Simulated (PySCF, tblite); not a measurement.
# C₇H₁₁FO: infrared bands, NMR shifts and electronic excitations in gas and solvents, part 2 of 2

tblite 0.8.0 and PySCF 2.14.0. Atoms count from 0. The steps go on from the part before.

### Step 6. Excited states and response: CAM-B3LYP/def2-SVPD

The job: settings as JSON, then the geometry in Å.

```
{"job": {"kind": "uv", "xc": "CAM-B3LYP", "basis": "def2-SVPD", "ip": true}, "charge": 0, "multiplicity": 1}
C      2.431757    -0.522446    -0.607174
C      1.350728     0.432619    -0.125634
C      0.148923    -0.293457     0.445803
C     -0.768885    -1.113799    -0.484044
C     -1.980945    -0.601291     0.312052
C     -1.101006     0.515454     0.926395
C     -1.232225     1.852833     0.278178
O     -1.196959     2.921889     0.784228
F     -1.392852     1.749206    -1.061021
H      2.795518    -1.162916     0.212166
H      2.053915    -1.184678    -1.402147
H      3.297061     0.022103    -1.013450
H      1.024260     1.072884    -0.962411
H      1.760116     1.111939     0.642126
H      0.472482    -0.920263     1.293872
H     -0.609612    -2.200945    -0.524834
H     -0.756478    -0.716361    -1.509723
H     -2.867026    -0.282702    -0.254219
H     -2.298546    -1.306755     1.092860
H     -1.174188     0.682123     2.009055
```

Method: TDDFT CAM-B3LYP/def2-SVPD, vertical, gas phase, core orbitals frozen in the response.

Log:

```text
coarse grid: 16600 points
cycle   1  E = -447.6562690494  dE =  1.430e+00  |g| = 9.168e-01  |ddm| = 8.012e+00
cycle   2  E = -447.4368456913  dE =  2.194e-01  |g| = 1.479e+00  |ddm| = 2.780e+00
cycle   3  E = -447.8222179660  dE = -3.854e-01  |g| = 1.558e-01  |ddm| = 1.753e+00
cycle   4  E = -447.8259649631  dE = -3.747e-03  |g| = 7.505e-02  |ddm| = 2.646e-01
cycle   5  E = -447.8268939643  dE = -9.290e-04  |g| = 1.388e-02  |ddm| = 9.548e-02
cycle   6  E = -447.8269344133  dE = -4.045e-05  |g| = 4.428e-03  |ddm| = 3.373e-02
cycle   7  E = -447.8269393847  dE = -4.971e-06  |g| = 9.654e-04  |ddm| = 1.147e-02
final grid: 160360 points
cycle   8  E = -447.9168568282  dE = -5.056e-05  |g| = 5.247e-03  |ddm| = 1.493e-01
cycle   9  E = -447.9168550457  dE =  1.782e-06  |g| = 6.350e-03  |ddm| = 2.671e-02
cycle  10  E = -447.9168629929  dE = -7.947e-06  |g| = 7.469e-04  |ddm| = 1.059e-02
cycle  11  E = -447.9168630826  dE = -8.968e-08  |g| = 3.573e-04  |ddm| = 1.372e-03
cycle  12  E = -447.9168631043  dE = -2.168e-08  |g| = 1.096e-04  |ddm| = 6.415e-04
cycle  13  E = -447.9168631064  dE = -2.151e-09  |g| = 1.876e-05  |ddm| = 1.595e-04
cycle  14  E = -447.9168631065  dE = -7.901e-11  |g| = 5.485e-06  |ddm| = 6.017e-05
converged SCF energy = -447.9168631065

Static polarisability (au): isotropic 83.374, principal 73.848 84.529 91.744

Singlet excitations
state   eV       nm        f      main configurations
  1   5.8951    210.3   0.00224   H->L 0.76, H-3->L 0.11
  2   7.6876    161.3   0.06172   H-1->L 0.91
  3   7.8605    157.7   0.02663   H-2->L 0.76
  4   8.2213    150.8   0.00856   H-3->L 0.53, H->L 0.12, H-9->L 0.08
  5   8.3961    147.7   0.00748   H->L+1 0.72, H->L+2 0.11
  6   8.4605    146.5   0.00397   H-1->L+1 0.87
  7   8.7356    141.9   0.01154   H->L+3 0.39, H-2->L+1 0.25, H->L+4 0.09
  8   8.8624    139.9   0.02276   H-2->L+1 0.35, H-4->L 0.14, H->L+3 0.12
  9   8.8816    139.6   0.09874   H-5->L 0.30, H-2->L+1 0.20, H-4->L 0.17
 10   8.9697    138.2   0.01636   H-1->L+2 0.42, H->L+2 0.24

Triplet excitations (Tamm-Dancoff, eV): 5.3164 6.4051 7.5500 7.6898
Vertical ionisation energy (delta-SCF) = 10.8156 eV
```

It took 8.8 min on 1 thread of Arm Neoverse V1, shared host; peak memory 1.4 GiB.

The orbitals next to the gap, with their largest atomic shares:

```
orbital      eV                       atoms
 HOMO−3  -11.08   O7 20 %, C1 14 %, C3 11 %
 HOMO−2  -10.59   C2 16 %, C3 13 %, C1 11 %
 HOMO−1  -10.24   C2 19 %, C4 16 %, C1 13 %
   HOMO  -10.02    O7 41 %, C5 12 %, C3 9 %
   LUMO    0.64    C6 35 %, O7 30 %, F8 9 %
 LUMO+1    1.18  H14 10 %, C4 10 %, H18 9 %
 LUMO+2    1.53   C0 19 %, H11 8 %, H10 8 %
```

With each of the 10 states as a Gaussian band of 0.4 eV half-width at 1/e, the curve within the window shown has maxima at 211 nm (ε 91), 160 nm (ε 3,600), 140 nm (ε 6,100) L/(mol cm). Beyond the last state computed it falls off for lack of states. The curve at chosen wavelengths:

| nm | ε (L/mol/cm) |
| --- | --- |
| 134 | 2348 |
| 138 | 5503 |
| 142 | 5676 |
| 146 | 3352 |
| 150 | 2074 |
| 154 | 2483 |
| 158 | 3388 |
| 162 | 3405 |
| 166 | 2359 |
| 170 | 1153 |
| 174 | 413 |
| 178 | 113 |
| 182 | 25 |
| 186 | 6 |
| 190 | 8 |
| 194 | 19 |
| 198 | 38 |
| 202 | 61 |
| 206 | 81 |
| 210 | 91 |
| 214 | 86 |
| 218 | 70 |
| 222 | 51 |
| 226 | 33 |
| 230 | 19 |
| 234 | 10 |

Further results of this job:

```csv
property,computed
dipole moment (D),3.40
polarisability (Å³),12.35
HOMO–LUMO gap (eV),10.66
−ε(HOMO) (eV),10.02
```

### Step 7. Nuclear shieldings: wB97X-D/pcSseg-1

Settings changed since step 6:

```diff
@@ -1,2 +1,2 @@
-{"job": {"kind": "uv", "xc": "CAM-B3LYP", "basis": "def2-SVPD", "ip": true}, "charge": 0, "multiplicity": 1}
+{"job": {"kind": "nmr", "xc": "wB97X-D", "basis": "pcSseg-1", "pop": false}, "charge": 0, "multiplicity": 1}
 C      2.431757    -0.522446    -0.607174
```

Method: GIAO wB97X-D/pcSseg-1 NMR shielding, non-relativistic, gas phase.

Log:

```text
coarse grid: 16600 points
cycle   1  E = -447.9861848332  dE =  1.584e+00  |g| = 9.557e-01  |ddm| = 3.885e+00
cycle   2  E = -447.8302347846  dE =  1.560e-01  |g| = 1.401e+00  |ddm| = 1.334e+00
cycle   3  E = -448.1596827368  dE = -3.294e-01  |g| = 1.345e-01  |ddm| = 8.327e-01
cycle   4  E = -448.1621884669  dE = -2.506e-03  |g| = 7.050e-02  |ddm| = 1.162e-01
cycle   5  E = -448.1629413196  dE = -7.529e-04  |g| = 1.129e-02  |ddm| = 4.181e-02
cycle   6  E = -448.1629707700  dE = -2.945e-05  |g| = 4.236e-03  |ddm| = 1.308e-02
cycle   7  E = -448.1629757386  dE = -4.969e-06  |g| = 9.454e-04  |ddm| = 4.630e-03
final grid: 160360 points
cycle   8  E = -448.2388749088  dE = -2.855e-04  |g| = 7.484e-03  |ddm| = 5.665e-02
cycle   9  E = -448.2388772390  dE = -2.330e-06  |g| = 7.827e-03  |ddm| = 1.255e-02
cycle  10  E = -448.2388863216  dE = -9.083e-06  |g| = 1.012e-03  |ddm| = 4.446e-03
cycle  11  E = -448.2388864488  dE = -1.272e-07  |g| = 6.912e-04  |ddm| = 1.573e-03
cycle  12  E = -448.2388865435  dE = -9.465e-08  |g| = 1.568e-04  |ddm| = 5.698e-04
cycle  13  E = -448.2388865480  dE = -4.490e-09  |g| = 4.103e-05  |ddm| = 1.532e-04
cycle  14  E = -448.2388865485  dE = -4.940e-10  |g| = 1.220e-05  |ddm| = 7.341e-05
converged SCF energy = -448.2388865485

GIAO shielding tensors (ppm)
atom      isotropic    diamagn.    paramagn.     s11        s22        s33       span
  0 C      172.015     244.932     -72.917    159.534    170.708    185.803     26.269
  1 C      157.400     246.880     -89.481    147.498    152.516    172.185     24.686
  2 C      145.346     249.437    -104.091    128.119    150.105    157.814     29.695
  3 C      157.472     249.041     -91.569    144.830    152.361    175.226     30.396
  4 C      163.567     250.776     -87.209    153.296    164.203    173.203     19.906
  5 C      140.740     253.912    -113.172    127.956    140.687    153.577     25.621
  6 C       12.787     250.759    -237.972   -113.380     48.196    103.546    216.927
  7 O     -129.383     400.307    -529.691   -419.206   -210.024    241.080    660.287
  8 F      143.595     480.244    -336.649    -91.498    234.352    287.930    379.428
  9 H       30.714      28.937       1.777     26.241     28.555     37.345     11.104
 10 H       30.465      29.508       0.958     25.739     29.981     35.676      9.936
 11 H       30.280      27.281       2.999     25.588     27.315     37.936     12.348
 12 H       30.124      32.090      -1.966     24.894     30.865     34.612      9.718
 13 H       30.090      31.404      -1.314     25.061     29.508     35.701     10.640
 14 H       29.144      33.743      -4.599     25.979     28.959     32.493      6.514
 15 H       29.443      30.793      -1.350     25.549     27.084     35.695     10.146
 16 H       29.334      31.469      -2.135     27.284     28.196     32.522      5.238
 17 H       29.420      29.436      -0.016     25.392     27.123     35.745     10.352
 18 H       29.360      30.332      -0.972     26.119     26.533     35.429      9.310
 19 H       28.618      32.359      -3.741     24.314     27.855     33.684      9.370
```

Wall time 45 s (1 thread of Arm Neoverse V1, shared host); peak memory 1.2 GiB.

This run: δ C6 171.8, C5 43.8, C2 39.2, C1 27.1, H19 2.76, H14 2.24 ppm.

### Step 8. NMR shieldings: PBE0/pcSseg-1 in acetone

Settings changed since step 7:

```diff
@@ -1,2 +1,2 @@
-{"job": {"kind": "nmr", "xc": "wB97X-D", "basis": "pcSseg-1", "pop": false}, "charge": 0, "multiplicity": 1}
+{"job": {"kind": "nmr", "xc": "PBE0", "basis": "pcSseg-1", "solvent": "acetone", "pop": true}, "charge": 0, "multiplicity": 1}
 C      2.431757    -0.522446    -0.607174
```

With the program's defaults for keys left out, this is: GIAO PBE0/pcSseg-1 NMR shielding, non-relativistic, IEF-PCM acetone.

Log:

```text
coarse grid: 16600 points
cycle   1  E = -447.6566420072  dE =  1.221e+00  |g| = 8.948e-01  |ddm| = 3.915e+00
cycle   2  E = -447.3606037324  dE =  2.960e-01  |g| = 1.572e+00  |ddm| = 1.437e+00
cycle   3  E = -447.8019996278  dE = -4.414e-01  |g| = 2.086e-01  |ddm| = 9.937e-01
cycle   4  E = -447.8097581595  dE = -7.759e-03  |g| = 6.517e-02  |ddm| = 1.805e-01
cycle   5  E = -447.8103860321  dE = -6.279e-04  |g| = 1.735e-02  |ddm| = 4.274e-02
cycle   6  E = -447.8104455357  dE = -5.950e-05  |g| = 4.632e-03  |ddm| = 1.451e-02
cycle   7  E = -447.8104493196  dE = -3.784e-06  |g| = 1.120e-03  |ddm| = 3.523e-03
final grid: 160360 points
cycle   8  E = -447.8843511477  dE = -4.301e-05  |g| = 1.379e-02  |ddm| = 3.622e-02
cycle   9  E = -447.8842865768  dE =  6.457e-05  |g| = 2.307e-02  |ddm| = 2.573e-02
cycle  10  E = -447.8843904133  dE = -1.038e-04  |g| = 2.716e-03  |ddm| = 1.603e-02
cycle  11  E = -447.8843918749  dE = -1.462e-06  |g| = 2.909e-04  |ddm| = 1.847e-03
cycle  12  E = -447.8843918846  dE = -9.726e-09  |g| = 1.570e-04  |ddm| = 2.905e-04
cycle  13  E = -447.8843918886  dE = -3.961e-09  |g| = 3.280e-05  |ddm| = 1.081e-04
cycle  14  E = -447.8843918888  dE = -1.966e-10  |g| = 8.109e-06  |ddm| = 3.174e-05
converged SCF energy = -447.8843918888

GIAO shielding tensors (ppm)
atom      isotropic    diamagn.    paramagn.     s11        s22        s33       span
  0 C      172.826     245.340     -72.515    159.896    171.403    187.178     27.281
  1 C      156.482     246.976     -90.495    146.096    151.704    171.645     25.549
  2 C      144.203     248.809    -104.606    126.580    149.272    156.757     30.177
  3 C      156.907     248.982     -92.074    144.004    151.675    175.044     31.040
  4 C      163.571     250.718     -87.147    152.928    164.064    173.721     20.792
  5 C      139.414     253.816    -114.402    124.697    140.755    152.790     28.094
  6 C        9.188     250.988    -241.800   -114.036     47.203     94.397    208.433
  7 O     -102.568     400.863    -503.431   -376.946   -172.540    241.782    618.728
  8 F      139.125     480.185    -341.060    -99.044    234.333    282.085    381.129
  9 H       30.549      28.776       1.773     26.035     28.349     37.263     11.228
 10 H       30.330      29.359       0.971     25.573     29.845     35.572      9.998
 11 H       30.180      27.241       2.939     25.459     27.237     37.845     12.386
 12 H       30.069      31.941      -1.872     24.877     30.801     34.528      9.651
 13 H       29.874      31.221      -1.347     24.856     29.327     35.439     10.583
 14 H       28.662      33.219      -4.557     25.496     28.424     32.067      6.571
 15 H       29.185      30.551      -1.367     25.300     26.795     35.459     10.159
 16 H       29.236      31.283      -2.047     27.182     28.185     32.341      5.158
 17 H       29.223      29.288      -0.064     25.205     26.927     35.538     10.333
 18 H       28.985      29.916      -0.932     25.680     26.131     35.142      9.462
 19 H       28.230      32.083      -3.853     23.859     27.555     33.275      9.416
```

Run time: 37 s. Hardware: 1 thread of Arm Neoverse V1, shared host; peak memory 1.1 GiB.

This run: δ C6 176.2, C5 46.0, C2 41.2, C1 28.9, H19 3.01, H14 2.58 ppm.

### Step 9. Nuclear shieldings: PBE0/pcSseg-1 in dichloromethane

Settings changed since step 8:

```diff
@@ -1,2 +1,2 @@
-{"job": {"kind": "nmr", "xc": "PBE0", "basis": "pcSseg-1", "solvent": "acetone", "pop": true}, "charge": 0, "multiplicity": 1}
+{"job": {"kind": "nmr", "xc": "PBE0", "basis": "pcSseg-1", "solvent": "dichloromethane", "pop": false}, "charge": 0, "multiplicity": 1}
 C      2.431757    -0.522446    -0.607174
```

Method: GIAO PBE0/pcSseg-1 NMR shielding, non-relativistic, IEF-PCM dichloromethane.

Log:

```text
coarse grid: 16600 points
cycle   1  E = -447.6552991349  dE =  1.222e+00  |g| = 8.963e-01  |ddm| = 3.915e+00
cycle   2  E = -447.3530089233  dE =  3.023e-01  |g| = 1.584e+00  |ddm| = 1.449e+00
cycle   3  E = -447.8010523564  dE = -4.480e-01  |g| = 2.124e-01  |ddm| = 1.007e+00
cycle   4  E = -447.8091034737  dE = -8.051e-03  |g| = 6.607e-02  |ddm| = 1.843e-01
cycle   5  E = -447.8097472900  dE = -6.438e-04  |g| = 1.766e-02  |ddm| = 4.337e-02
cycle   6  E = -447.8098091436  dE = -6.185e-05  |g| = 4.722e-03  |ddm| = 1.486e-02
cycle   7  E = -447.8098130723  dE = -3.929e-06  |g| = 1.153e-03  |ddm| = 3.598e-03
final grid: 160360 points
cycle   8  E = -447.8837150402  dE = -4.266e-05  |g| = 1.387e-02  |ddm| = 3.623e-02
cycle   9  E = -447.8836484615  dE =  6.658e-05  |g| = 2.334e-02  |ddm| = 2.600e-02
cycle  10  E = -447.8837546663  dE = -1.062e-04  |g| = 2.764e-03  |ddm| = 1.627e-02
cycle  11  E = -447.8837561789  dE = -1.513e-06  |g| = 2.936e-04  |ddm| = 1.883e-03
cycle  12  E = -447.8837561888  dE = -9.881e-09  |g| = 1.582e-04  |ddm| = 2.944e-04
cycle  13  E = -447.8837561928  dE = -4.040e-09  |g| = 3.310e-05  |ddm| = 1.094e-04
cycle  14  E = -447.8837561930  dE = -2.003e-10  |g| = 8.287e-06  |ddm| = 3.240e-05
converged SCF energy = -447.8837561930

GIAO shielding tensors (ppm)
atom      isotropic    diamagn.    paramagn.     s11        s22        s33       span
  0 C      172.752     245.317     -72.565    159.817    171.350    187.089     27.272
  1 C      156.494     246.943     -90.449    146.138    151.722    171.623     25.486
  2 C      144.165     248.821    -104.656    126.582    149.220    156.692     30.110
  3 C      156.902     248.944     -92.042    144.009    151.662    175.034     31.025
  4 C      163.530     250.710     -87.180    152.915    164.022    173.653     20.738
  5 C      139.505     253.791    -114.286    124.998    140.743    152.773     27.775
  6 C        9.596     250.915    -241.319   -113.730     47.318     95.200    208.929
  7 O     -105.289     400.758    -506.047   -381.058   -176.235    241.426    622.484
  8 F      138.997     480.151    -341.153    -99.133    234.146    281.979    381.111
  9 H       30.561      28.783       1.778     26.052     28.362     37.268     11.216
 10 H       30.332      29.355       0.977     25.579     29.845     35.571      9.991
 11 H       30.174      27.235       2.940     25.455     27.230     37.838     12.383
 12 H       30.055      31.916      -1.861     24.858     30.787     34.521      9.663
 13 H       29.876      31.215      -1.338     24.856     29.327     35.446     10.589
 14 H       28.696      33.254      -4.558     25.541     28.464     32.082      6.541
 15 H       29.196      30.561      -1.365     25.311     26.812     35.464     10.152
 16 H       29.227      31.263      -2.036     27.171     28.173     32.336      5.165
 17 H       29.226      29.289      -0.063     25.207     26.931     35.541     10.333
 18 H       29.009      29.950      -0.942     25.712     26.163     35.151      9.439
 19 H       28.252      32.109      -3.856     23.888     27.571     33.297      9.409
```

Run time: 35 s. Hardware: 1 thread of Arm Neoverse V1, shared host; peak memory 1.1 GiB.

In short: δ C6 175.7, C5 45.8, C2 41.2, C1 28.8, H19 2.99, H14 2.55 ppm.

### Step 10. Run by run: NMR shifts

Shifts (ppm) of some atoms, chosen among heavy atoms and hydrogens apart, with basis size and wall time:

```
                             run     C6    C5    C2   H19   H14     O7    F8  functions  time
                   PBE0/pcSseg-1  171.0  44.2  40.4  2.82  2.32  466.0  39.1        208  36 s
                wB97X-D/pcSseg-1  171.8  43.8  39.2  2.76  2.24  462.6  43.6        208  45 s
        PBE0/pcSseg-1 in acetone  176.2  46.0  41.2  3.01  2.58  445.3  41.3        208  37 s
PBE0/pcSseg-1 in dichloromethane  175.7  45.8  41.2  2.99  2.55  447.3  41.1        208  35 s
```

The continuum's effect on the ground state:

```
        solvent      ε  polarisation energy (Eh)  μ (D)
dichloromethane   8.93                   -0.0067   3.90
        acetone  20.49                   -0.0075   3.98
```

### Step 11. Results

What follows sums up all 2 parts.

| quantity | value |
| --- | --- |
| strongest single infrared mode (GFN2-xTB) | 1853 cm⁻¹, 497 km/mol |
| zero-point energy (GFN2-xTB) | 105.0 kcal/mol |
| point group | C1 |
| rotational constants (main isotopes) | 2.29, 1.27, 1.02 GHz |
| 13C shifts against TMS (PBE0/pcSseg-1) | 171.0, 44.2, 40.4, 27.8, 27.6, 21.3, 12.3 ppm |
| 1H shifts against TMS (PBE0/pcSseg-1, means over atoms taken as alike) | 2.82, 2.32, 2.08, 2.06, 1.99, 1.97, 1.35, 1.30, 0.88 ppm |
| 17O shifts against H2O (PBE0/pcSseg-1) | 466.0 ppm |
| 19F shifts against CFCl3 (PBE0/pcSseg-1) | 39.1 ppm |
| lowest singlet (CAM-B3LYP/def2-SVPD) | 5.90 eV (210 nm), f = 0.002 |
| brightest single state of those computed | state 9, 8.88 eV, f = 0.099 |
| lowest triplet | 5.32 eV |
| vertical ionisation energy (ΔSCF) | 10.82 eV |
| range of the shift of O7 (PBE0/pcSseg-1 runs) | 445.3 to 466.0 ppm |

In words: No mode is imaginary among the 54: a minimum at this level. The strongest single mode, at 1853 cm⁻¹, moves mainly C6 and O7. Unscaled tight-binding wavenumbers are off by several per cent, some by more. Its intensities can rank the bands wrongly. The start of the PBE0/def2-SVP relaxation was shaken at random by about 0.01 Å, so part of the energy gained, and of the first lengths quoted, undoes that. Over 8 steps the energy fell by 0.166 eV; of the close pairs, C2–C3 changed most, 1.501 to 1.543 Å (PBE0/def2-SVP). No frequency check was run at this level, so the end point may be a saddle. H19 (hydrogen on an sp3 CH α to a carbonyl) lies farthest downfield among hydrogen, at 2.82 ppm; α to C=O. At PBE0/pcSseg-1: The largest span, 658 ppm, is at O7, where the paramagnetic term is -531 ppm. The first singlet state (HOMO→LUMO 0.76, HOMO−3→LUMO 0.11) lies at 5.90 eV and is weak; of the 10 states computed, the strongest absorption comes from states 8 to 9 together at 8.88 eV. The lowest triplet lies 0.58 eV below the lowest singlet (triplets in Tamm-Dancoff, singlets in full TDDFT). ΔSCF puts the ionisation energy at 10.82 eV, 0.80 eV above −ε(HOMO). At one level, PBE0/pcSseg-1: Across the 3 runs the shift of O7 moves most, between 445.3 (PBE0/pcSseg-1 in acetone) and 466.0 ppm (PBE0/pcSseg-1). Each shift counts from a reference computed in the same medium, and that reference moves with the solvent too, so shifts and shieldings show the solvent's effect differently. The continuum holds electrostatics alone: no hydrogen bonds to the solvent, and the gas-phase geometry is kept. These values are for one conformer; the search (at its own cheap level) found 2 more, at 0.25, 0.66 kcal/mol, and measured spectra average over such forms.
